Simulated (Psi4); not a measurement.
**InSiH5 (SMILES [SiH3][InH2]): wB97X-V/def2-SVP (density fitting, core potential)**

Aim: the energy change on altering one bond length of InSiH5 at wB97X-V/def2-SVP (density fitting, core potential), from 2 runs. 

The results are computed with Psi4 1.11.

2 further runs of the same task are left out: 1 that didn't finish, 1 set aside as unsound or not needed.

**1. The system as given**

InSiH5 has 7 atoms, charge 0, and is taken as a singlet. SMILES: `[SiH3][InH2]`. The shape is that of a PBE0-D4/def2-TZVP optimisation.

Bond lengths: Si1–In2 2.575 Å, Si1–H3 1.488 Å, Si1–H4 1.491 Å, Si1–H5 1.491 Å, In2–H6 1.729 Å, In2–H7 1.730 Å. Angles: Si1–In2–H6 122.1°, Si1–In2–H7 119.9°, In2–Si1–H3 113.2°, In2–Si1–H4 110.5°, In2–Si1–H5 110.1°, H6–In2–H7 118.0°, H3–Si1–H4 107.8°, H3–Si1–H5 107.7°, H4–Si1–H5 107.3°.

**2. A single-point energy at wB97X-V/def2-SVP (density fitting, core potential)**

Input file input.dat:

```
memory 1600 MB

molecule geom {
  0 1
  Si    -0.667100    -0.641500    -0.642100
  In     0.830800     0.837600     0.840500
  H     -2.119900    -0.371100    -0.463600
  H     -0.432000    -2.083300    -0.345900
  H     -0.338000    -0.425500    -2.080000
  H      0.179100     2.062100     1.872000
  H      2.547100     0.621800     0.819100
  units angstrom
  symmetry c1
}

set basis def2-SVP

energy("wb97x-v")
```

Launch:

```bash
$ psi4 -n 1 input.dat output.dat
```

output.dat:

```text
[...]
    !!!  WARNING: ECP capability is in beta. Please check occupations closely.  !!!
[...]
  Running in c1 symmetry.
[...]
  Nuclear repulsion =  103.451878183438424
[...]
  Multiplicity = 1
[...]
  Nalpha       = 20
  Nbeta        = 20
[...]
    Number of basis functions: 69
[...]
   @DF-RKS iter   1:  -482.39485450438633   -1.39822e+00   3.05468e-03 DIIS/ADIIS
[...]
   @DF-RKS iter   7:  -482.42838968190654   -9.09461e-08   5.34487e-07 DIIS
[...]
    Orbital Energies [Eh]
    ---------------------
    Doubly Occupied:
       1A    -66.121422     2A     -5.385748     3A     -4.788209
       4A     -3.738853     5A     -3.738760     6A     -3.738682
       7A     -3.204760     8A     -3.191623     9A     -3.190895
      10A     -0.890231    11A     -0.883454    12A     -0.882233
      13A     -0.879821    14A     -0.876925    15A     -0.657578
      16A     -0.526259    17A     -0.449519    18A     -0.448825
      19A     -0.384362    20A     -0.351085
[...]
  @DF-RKS Final Energy:  -482.42838968190654
   => Energetics <=
    Nuclear Repulsion Energy =            103.4518781834384242
    One-Electron Energy =                -944.7982238961191115
    Two-Electron Energy =                 386.7197709096870994
    DFT Exchange-Correlation Energy =     -27.9600724531546803
    Empirical Dispersion Energy =           0.0000000000000000
    VV10 Nonlocal Energy =                  0.1582575742417177
    Total Energy =                       -482.4283896819065376
[...]
 Multipole Moments:
 ------------------------------------------------------------------------------------
     Multipole            Electronic (a.u.)      Nuclear  (a.u.)        Total (a.u.)
 ------------------------------------------------------------------------------------
 L = 1.  Multiply by 2.5417464519 to convert [e a0] to [Debye]
 Dipole X            :         24.1764929          -24.1494465            0.0270464
 Dipole Y            :         24.0592884          -24.0119898            0.0472986
 Dipole Z            :         24.1264800          -24.0777811            0.0486989
 Magnitude           :                                                    0.0730770
[...]
```

It took 64 s on 1 thread of Intel Xeon at 2.60GHz (Ice Lake), shared host; peak memory 0.51 GiB.

**3. The distorted shape at the same level**

Input file calc.in:

```
memory 1600 mb

molecule geom {
  Si
  In 1 r2
  H 1 r3 2 a3
  H 1 r4 3 a4 2 d4
  H 1 r5 3 a5 4 d5
  H 2 r6 1 a6 3 d6
  H 2 r7 6 a7 1 d7

  r2 = 3.0897
  r3 = 1.488491
  a3 = 113.22853
  r4 = 1.490568
  a4 = 107.8081
  d4 = 122.50073
  r5 = 1.490812
  a5 = 107.74629
  d5 = 115.48814
  r6 = 1.728614
  a6 = 122.08663
  d6 = -2.68204
  r7 = 1.729946
  a7 = 118.02001
  d7 = 179.84834
  symmetry c1
}

set globals {
  basis def2-SVP
}

e, wfn = energy("wb97x-v", return_wfn=True)
print_variables()
```

Launch:

```bash
$ psi4 -i calc.in -o calc.out -n 1
```

calc.out:

```text
[...]
    !!!  WARNING: ECP capability is in beta. Please check occupations closely.  !!!
[...]
  Running in c1 symmetry.
[...]
  Nuclear repulsion =   91.673496347476402
[...]
  Multiplicity = 1
[...]
  Nalpha       = 20
  Nbeta        = 20
[...]
    Number of basis functions: 69
[...]
   @DF-RKS iter   1:  -482.36872505709232   -1.56675e+00   2.95701e-03 DIIS/ADIIS
[...]
   @DF-RKS iter   7:  -482.40433108869240   -6.12267e-08   7.06060e-07 DIIS
[...]
    Orbital Energies [Eh]
    ---------------------
    Doubly Occupied:
       1A    -66.129791     2A     -5.390624     3A     -4.794610
       4A     -3.744315     5A     -3.743572     6A     -3.743504
       7A     -3.211072     8A     -3.198160     9A     -3.197365
      10A     -0.895801    11A     -0.888886    12A     -0.888529
      13A     -0.885575    14A     -0.880222    15A     -0.644613
      16A     -0.527352    17A     -0.443708    18A     -0.442915
      19A     -0.391193    20A     -0.323426
[...]
  @DF-RKS Final Energy:  -482.40433108869240
   => Energetics <=
    Nuclear Repulsion Energy =             91.6734963474764015
    One-Electron Energy =                -921.1467597113324928
    Two-Electron Energy =                 374.8260079490702310
    DFT Exchange-Correlation Energy =     -27.9162745643107932
    Empirical Dispersion Energy =           0.0000000000000000
    VV10 Nonlocal Energy =                  0.1591988904042279
    Total Energy =                       -482.4043310886924019
[...]
 Multipole Moments:
 ------------------------------------------------------------------------------------
     Multipole            Electronic (a.u.)      Nuclear  (a.u.)        Total (a.u.)
 ------------------------------------------------------------------------------------
 L = 1.  Multiply by 2.5417464519 to convert [e a0] to [Debye]
 Dipole X            :         -0.0146027            0.0130258           -0.0015769
 Dipole Y            :          0.1560737           -0.1396707            0.0164029
 Dipole Z            :         50.4341992          -50.0918616            0.3423376
 Magnitude           :                                                    0.3427339
[...]
```

Wall time 58 s (1 thread of Intel Xeon at 2.60GHz (Ice Lake), shared host); peak memory 0.51 GiB.

**4. Outcome**

Level: wB97X-V/def2-SVP (density fitting, core potential).

```
                                                           quantity          value
                                          first shape: total energy  -482.42839 Eh
                                         first shape: dipole moment         0.19 D
                                           first shape: HOMO energy       -9.55 eV
                                           first shape: LUMO energy       -0.26 eV
                                         first shape: HOMO–LUMO gap        9.29 eV
                                      distorted shape: total energy  -482.40433 Eh
                                     distorted shape: dipole moment         0.87 D
                                       distorted shape: HOMO energy       -8.80 eV
                                       distorted shape: LUMO energy       -0.25 eV
                                     distorted shape: HOMO–LUMO gap        8.55 eV
energy change with the Si1–In2 bond stretched from 2.575 to 3.090 Å       0.655 eV
```

With the Si1–In2 bond stretched from 2.575 to 3.090 Å the energy rises by 0.65 eV (15.1 kcal/mol). The first shape isn't relaxed at this level, so the change isn't measured from a minimum.
